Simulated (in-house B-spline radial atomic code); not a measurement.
**Rg¹¹⁺: density, ELF and screening along the radius**

How do the shells of Rg¹¹⁺ show in real space, and how much do the settings move them?

Method: several methods, spin-polarised, as named in each step; spherical all-electron atom at the radial basis limit. Code: in-house B-spline radial atomic code version 1.

### 1 The system

```
element       : roentgenium (Z = 111)
charge        : +11
electrons     : 100
configuration : [Rn] 5f14
nucleus       : point (non-relativistic runs) or finite (X2C runs)
```

The outer shells:

[Rn] 5f14
```
[Rn] core
5f [↑↓][↑↓][↑↓][↑↓][↑↓][↑↓][↑↓]
```

Where spins are not typed, each open shell is filled with up spins first.

The configuration is taken from the isoelectronic series, and need not be the lowest at this charge.

### 2 Hartree-Fock, X2C, [Rn] 5f14

Settings, as recorded:

```ini
Z = 111
electrons = 100.0
configuration = [Rn] 5f14
hamiltonian = x2c
method = hf
spin_polarised = True
nucleus = fermi
rms_radius = 6.0522139476378785
mass_number = 282
atomic_mass = 282.169343
speed_of_light = 137.035999084
```

The run is started by

```
python run_scf.py task.json out
```

The settings of every run stand in task.json; they run in order.

Main fields of the result record, rounded:

```text
status: converged
scf [iteration, energy, orbital gradient]:
  - [1, -45783.7744786, 3.11]
  - [2, -45830.5098937, 1.06]
  - [3, -45845.1160341, 0.299]
  - [4, -45846.0811151, 0.109]
  - [5, -45846.1651001, 0.0317]
  - [6, -45846.1759656, 0.00981]
  - [7, -45846.177796, 0.000601]
  - [8, -45846.1778002, 0.000132]
  - [9, -45846.1778004, 2.44e-06]
  - [10, -45846.1778004, 2.31e-07]
energy [hartree]: {"total": -45846.1778004, "kinetic": 64763.157898, "nuclear": -125811.083798, "coulomb": 15886.1200792, "exact_exchange": -684.371979544}
orbitals [hartree, bohr; up spins, the down spins are equal]:
  - ["name", "occ", "eps", "<r>", "<r^2>", "<1/r>", "r_max"]
  - ["1s up", 1.0, -6899.001, 0.0089236, 0.00012117, 227.37, 0.0042526]
  - ["2s up", 1.0, -1409.5944, 0.040618, 0.0020359, 56.732, 0.034615]
  - ["2p up", 3.0, -1086.2851, 0.040822, 0.0020726, 32.447, 0.030985]
  - ["3s up", 1.0, -385.2907, 0.10833, 0.013623, 18.983, 0.10106]
  - ["3p up", 3.0, -298.05123, 0.11673, 0.015968, 12.735, 0.10806]
  - ["3d up", 5.0, -236.55705, 0.10941, 0.013994, 10.952, 0.090305]
  - ["4s up", 1.0, -115.84187, 0.23292, 0.061468, 7.7812, 0.22453]
  - ["4p up", 3.0, -87.194675, 0.25798, 0.075812, 5.7318, 0.24784]
  - ["4d up", 5.0, -63.779176, 0.26897, 0.083242, 4.9697, 0.25278]
  - ["5s up", 1.0, -35.009497, 0.46493, 0.24182, 3.4538, 0.44952]
  - ["5p up", 3.0, -25.417313, 0.53028, 0.31558, 2.6657, 0.50786]
  - ["4f up", 7.0, -42.958574, 0.25595, 0.075474, 4.5704, 0.21322]
  - ["5d up", 5.0, -16.838645, 0.60347, 0.41212, 2.2271, 0.56334]
  - ["6s up", 1.0, -11.36122, 0.93906, 0.97982, 1.5366, 0.89339]
  - ["6p up", 3.0, -8.4005747, 1.1095, 1.3669, 1.2013, 1.0497]
  - ["5f up", 7.0, -9.0692987, 0.71354, 0.58705, 1.804, 0.62394]
sum_r [bohr^k]: {"-1": 1231.129, "1": 39.31298, "2": 27.62488}
specific_mass_shift [hartree m_e]: -21023.18
radius_at_0.001 [bohr]: 2.344
radius_enclosing_fraction [bohr]: {"0.5": 0.2742, "0.9": 0.8922, "0.99": 1.495}
slater [hartree]:
  F0(6p up,6p up): 0.80875
  F2(6p up,6p up): 0.44649
  F0(6p up,6p down): 0.80875
  F2(6p up,6p down): 0.44649
  F0(6p up,5f up): 0.93638
  F2(6p up,5f up): 0.39181
  G2(6p up,5f up): 0.18544
  G4(6p up,5f up): 0.15073
  F0(6p up,5f down): 0.93638
  F2(6p up,5f down): 0.39181
  F0(6p down,6p down): 0.80875
  F2(6p down,6p down): 0.44649
  F0(6p down,5f up): 0.93638
  F2(6p down,5f up): 0.39181
  F0(6p down,5f down): 0.93638
  F2(6p down,5f down): 0.39181
  G2(6p down,5f down): 0.18544
  G4(6p down,5f down): 0.15073
  F0(5f up,5f up): 1.2616
  F2(5f up,5f up): 0.64982
  F4(5f up,5f up): 0.43552
  F6(5f up,5f up): 0.32454
  F0(5f up,5f down): 1.2616
  F2(5f up,5f down): 0.64982
  F4(5f up,5f down): 0.43552
  F6(5f up,5f down): 0.32454
  F0(5f down,5f down): 1.2616
  F2(5f down,5f down): 0.64982
  F4(5f down,5f down): 0.43552
  F6(5f down,5f down): 0.32454
```

It took 0.72 s on 1 thread, shared host.

radius_at_0.001 is where the density falls to 0.001 electrons per bohr³.

Fields along the radius, from the same record (one point in 2):

| r (bohr) | 4πr²n (1/bohr) | ELF | screened charge r·V (e) | reduced gradient s |
| --- | --- | --- | --- | --- |
| 0.00230 | 178.2 | 0.9980 | 108.5 | 0.8125 |
| 0.00352 | 199.5 | 0.9913 | 107.3 | 0.7942 |
| 0.00538 | 195.2 | 0.9448 | 105.7 | 0.8253 |
| 0.00823 | 165.8 | 0.6499 | 103.5 | 0.8392 |
| 0.0126 | 146.4 | 0.3036 | 100.3 | 0.5882 |
| 0.0192 | 183.6 | 0.5125 | 96.06 | 0.2934 |
| 0.0294 | 233.2 | 0.7566 | 90.25 | 0.3747 |
| 0.0450 | 195.6 | 0.4737 | 82.85 | 0.4870 |
| 0.0688 | 198.4 | 0.4580 | 73.58 | 0.1936 |
| 0.105 | 219.7 | 0.6714 | 62.58 | 0.3599 |
| 0.161 | 155.2 | 0.3487 | 50.49 | 0.2277 |
| 0.246 | 167.6 | 0.7028 | 38.17 | 0.3338 |
| 0.376 | 73.80 | 0.2880 | 27.67 | 0.3710 |
| 0.575 | 69.20 | 0.6405 | 18.67 | 0.3175 |
| 0.879 | 32.45 | 0.4964 | 13.18 | 0.5271 |
| 1.34 | 8.195 | 0.5309 | 11.25 | 1.159 |
| 2.05 | 0.3358 | 0.06718 | 11.01 | 5.378 |
| 3.14 | 0.0006048 | 0.00004 | 11.00 | 65.57 |

### 3 B3LYP, X2C, [Rn] 5f14

Settings: those of step 2 with these lines changed.

```diff
@@ -4,3 +4,3 @@
 hamiltonian = x2c
-method = hf
+method = b3lyp
 spin_polarised = True
```

From the record:

```text
status: converged
iterations: 10
energy [hartree]: {"total": -45860.3650717, "kinetic": 64818.8357075, "nuclear": -125865.844313, "coulomb": 15885.1576733, "exact_exchange": -136.851430504, "xc": -561.662708732}
orbitals [hartree, bohr; up spins, the down spins are equal]:
  - ["name", "occ", "eps", "<r>"]
  - ["1s up", 1.0, -6861.9382, 0.0089286]
  - ["2s up", 1.0, -1395.6925, 0.040638]
  - ["2p up", 3.0, -1075.3645, 0.04082]
  - ["3s up", 1.0, -378.35739, 0.1084]
  - ["3p up", 3.0, -292.41719, 0.11679]
  - ["3d up", 5.0, -232.06299, 0.10934]
  - ["4s up", 1.0, -112.18853, 0.23296]
  - ["4p up", 3.0, -84.15483, 0.25855]
  - ["4d up", 5.0, -61.480056, 0.26955]
  - ["5s up", 1.0, -33.418953, 0.4624]
  - ["5p up", 3.0, -24.035451, 0.529]
  - ["4f up", 7.0, -41.363574, 0.2565]
  - ["5d up", 5.0, -15.864417, 0.60215]
  - ["6s up", 1.0, -10.834558, 0.93363]
  - ["6p up", 3.0, -8.1140622, 1.1109]
  - ["5f up", 7.0, -8.6232612, 0.71548]
sum_r [bohr^k]: {"-1": 1231.824, "1": 39.32868, "2": 27.66414}
```

It took 0.85 s on 1 thread, shared host.

The record's radial tables, every 4th point:

| r (bohr) | 4πr²n (1/bohr) | ELF | screened charge r·V (e) | reduced gradient s |
| --- | --- | --- | --- | --- |
| 0.00230 | 178.4 | 0.9979 | 108.5 | 0.8134 |
| 0.00538 | 195.1 | 0.9444 | 105.7 | 0.8256 |
| 0.0126 | 146.4 | 0.3043 | 100.3 | 0.5877 |
| 0.0294 | 233.1 | 0.7561 | 90.25 | 0.3748 |
| 0.0688 | 198.5 | 0.4584 | 73.58 | 0.1943 |
| 0.161 | 155.4 | 0.3502 | 50.49 | 0.2283 |
| 0.376 | 74.22 | 0.2925 | 27.67 | 0.3698 |
| 0.880 | 32.37 | 0.4975 | 13.18 | 0.5256 |
| 2.06 | 0.3260 | 0.06235 | 11.01 | 5.394 |

### 4 BLYP, X2C, [Rn] 5f14

Settings: those of step 3 with these lines changed.

```diff
@@ -4,3 +4,3 @@
 hamiltonian = x2c
-method = b3lyp
+method = b88,lyp
 spin_polarised = True
```

From the record:

```text
status: converged
iterations: 9
energy [hartree]: {"total": -45864.0744668, "kinetic": 64842.5065486, "nuclear": -125888.893713, "coulomb": 15884.5683579, "xc": -702.255659998}
orbitals [hartree, bohr; up spins, the down spins are equal]:
  - ["name", "occ", "eps", "<r>"]
  - ["1s up", 1.0, -6853.3559, 0.0089288]
  - ["2s up", 1.0, -1392.3342, 0.040639]
  - ["2p up", 3.0, -1072.6352, 0.040819]
  - ["3s up", 1.0, -376.63612, 0.10841]
  - ["3p up", 3.0, -290.9902, 0.1168]
  - ["3d up", 5.0, -230.91344, 0.10932]
  - ["4s up", 1.0, -111.26251, 0.23295]
  - ["4p up", 3.0, -83.373852, 0.25867]
  - ["4d up", 5.0, -60.879966, 0.26969]
  - ["5s up", 1.0, -32.996327, 0.46177]
  - ["5p up", 3.0, -23.666206, 0.52869]
  - ["4f up", 7.0, -40.937743, 0.25664]
  - ["5d up", 5.0, -15.597154, 0.60182]
  - ["6s up", 1.0, -10.677862, 0.93235]
  - ["6p up", 3.0, -8.0194362, 1.1118]
  - ["5f up", 7.0, -8.4879247, 0.7161]
sum_r [bohr^k]: {"-1": 1232.114, "1": 39.33712, "2": 27.68434}
```

It took 0.31 s on 1 thread, shared host.

Fields along the radius, from the same record (one point in 4):

| r (bohr) | 4πr²n (1/bohr) | ELF | screened charge r·V (e) | reduced gradient s |
| --- | --- | --- | --- | --- |
| 0.00230 | 178.4 | 0.9979 | 108.5 | 0.8136 |
| 0.00539 | 195.0 | 0.9438 | 105.7 | 0.8259 |
| 0.0126 | 146.5 | 0.3044 | 100.3 | 0.5876 |
| 0.0294 | 233.1 | 0.7560 | 90.25 | 0.3749 |
| 0.0688 | 198.5 | 0.4585 | 73.58 | 0.1944 |
| 0.161 | 155.4 | 0.3505 | 50.49 | 0.2284 |
| 0.376 | 74.31 | 0.2936 | 27.67 | 0.3696 |
| 0.880 | 32.36 | 0.4975 | 13.19 | 0.5251 |
| 2.06 | 0.3296 | 0.06237 | 11.01 | 5.350 |

### 5 PBE, X2C, [Rn] 5f13 7f1

Settings: those of step 4 with these lines changed.

```diff
@@ -2,5 +2,5 @@
 electrons = 100.0
-configuration = [Rn] 5f14
+configuration = [Rn] 5f13 7f1
 hamiltonian = x2c
-method = b88,lyp
+method = pbe,pbe
 spin_polarised = True
```

From the record:

```text
status: converged
iterations: 10
energy [hartree]: {"total": -45855.894402, "kinetic": 64832.6401995, "nuclear": -125803.978285, "coulomb": 15814.6495897, "xc": -699.205906278}
orbitals [hartree, bohr; first row names the columns]:
  - ["name", "occ", "eps", "<r>"]
  - ["1s up", 1.0, -6853.5609, 0.0089291]
  - ["1s down", 1.0, -6853.5609, 0.0089291]
  - ["2s up", 1.0, -1392.978, 0.040641]
  - ["2s down", 1.0, -1392.9776, 0.04064]
  - ["2p up", 3.0, -1073.2839, 0.040822]
  - ["2p down", 3.0, -1073.2834, 0.040822]
  - ["3s up", 1.0, -377.40268, 0.10841]
  - ["3s down", 1.0, -377.39194, 0.10841]
  - ["3p up", 3.0, -291.75434, 0.1168]
  - ["3p down", 3.0, -291.74242, 0.1168]
  - ["3d up", 5.0, -231.68014, 0.10933]
  - ["3d down", 5.0, -231.67031, 0.10933]
  - ["4s up", 1.0, -112.0361, 0.23293]
  - ["4s down", 1.0, -112.02921, 0.23293]
  - ["4p up", 3.0, -84.14036, 0.25863]
  - ["4p down", 3.0, -84.134817, 0.25863]
  - ["4d up", 5.0, -61.642829, 0.26963]
  - ["4d down", 5.0, -61.63652, 0.26962]
  - ["5s up", 1.0, -33.734272, 0.46156]
  - ["5s down", 1.0, -33.706885, 0.46144]
  - ["5p up", 3.0, -24.394136, 0.52788]
  - ["5p down", 3.0, -24.361426, 0.52778]
  - ["4f up", 7.0, -41.707726, 0.25655]
  - ["4f down", 7.0, -41.697505, 0.25654]
  - ["5d up", 5.0, -16.300551, 0.5994]
  - ["5d down", 5.0, -16.266116, 0.5994]
  - ["6s up", 1.0, -11.225195, 0.92223]
  - ["6s down", 1.0, -11.199516, 0.92273]
  - ["6p up", 3.0, -8.4852951, 1.0919]
  - ["6p down", 3.0, -8.4642898, 1.0931]
  - ["5f up", 7.0, -9.1428729, 0.70616]
  - ["5f down", 6.0, -9.1095335, 0.70656]
  - ["7f up", 1.0, -2.5394716, 2.9911]
sum_r [bohr^k]: {"-1": 1231.343, "1": 41.318, "2": 36.49046}
```

Wall time 0.41 s (1 thread, shared host).

Fields along the radius, from the same record (one point in 4):

| r (bohr) | 4πr²n (1/bohr) | ELF | screened charge r·V (e) | reduced gradient s | 4πr²(n↑−n↓) |
| --- | --- | --- | --- | --- | --- |
| 0.00297 | 193.5 | 0.9953 | 107.8 | 0.7959 | -0.0001362 |
| 0.00754 | 172.7 | 0.7442 | 104.0 | 0.8470 | -0.0001334 |
| 0.0192 | 183.7 | 0.5129 | 96.07 | 0.2939 | -0.0005895 |
| 0.0488 | 186.3 | 0.3934 | 81.28 | 0.4524 | 0.008530 |
| 0.124 | 184.6 | 0.4968 | 58.09 | 0.4248 | 0.4446 |
| 0.316 | 102.7 | 0.4390 | 32.01 | 0.5189 | 0.001890 |
| 0.803 | 38.44 | 0.4918 | 14.51 | 0.4955 | 1.328 |
| 2.04 | 0.2951 | 0.0007946 | 11.31 | 5.200 | 0.003897 |
| 5.20 | 0.02324 | 0.001179 | 11.00 | 10.83 | 0.02324 |

### 6 The runs side by side

| run | total energy (hartree) | highest level (eV) | radius holding 50 / 90 / 99 % (bohr) | radius at n = 0.001 (bohr) | ELF minima on the full grid (bohr) |
| --- | --- | --- | --- | --- | --- |
| Hartree-Fock, X2C, [Rn] 5f14 | -45846.1778 | -228.59 | 0.274 / 0.892 / 1.50 | 2.34 | 0.013, 0.056, 0.16, 0.38, 0.88 |
| B3LYP, X2C, [Rn] 5f14 | -45860.3651 | -220.79 | 0.274 / 0.893 / 1.50 | 2.35 | 0.013, 0.056, 0.16, 0.38, 0.88 |
| BLYP, X2C, [Rn] 5f14 | -45864.0745 | -218.22 | 0.274 / 0.893 / 1.50 | 2.35 | 0.013, 0.056, 0.16, 0.38, 0.88 |
| PBE, X2C, [Rn] 5f13 7f1 | -45855.8944 | -69.103 | 0.275 / 0.908 / 1.82 | 4.10 | 0.012, 0.062, 0.16, 0.40, 0.80, 2.0 |

What this shows: In the first run ELF has 5 minima on the grid, which mark the borders between shells. On the record's full grid the screened charge (r times the electrostatic potential) falls from 110.7 near the nucleus to 11.00 at 3.9 bohr; far out it tends to the net charge, 11. The radius that holds 99 % of the electrons runs from 1.50 bohr (Hartree-Fock, X2C, [Rn] 5f14) to 1.82 bohr (PBE, X2C, [Rn] 5f13 7f1). The grid is coarse (about 24 % a step), so the places of minima are rough. For X2C runs ELF uses the non-relativistic kinetic energy density, and the fields carry no picture-change correction.
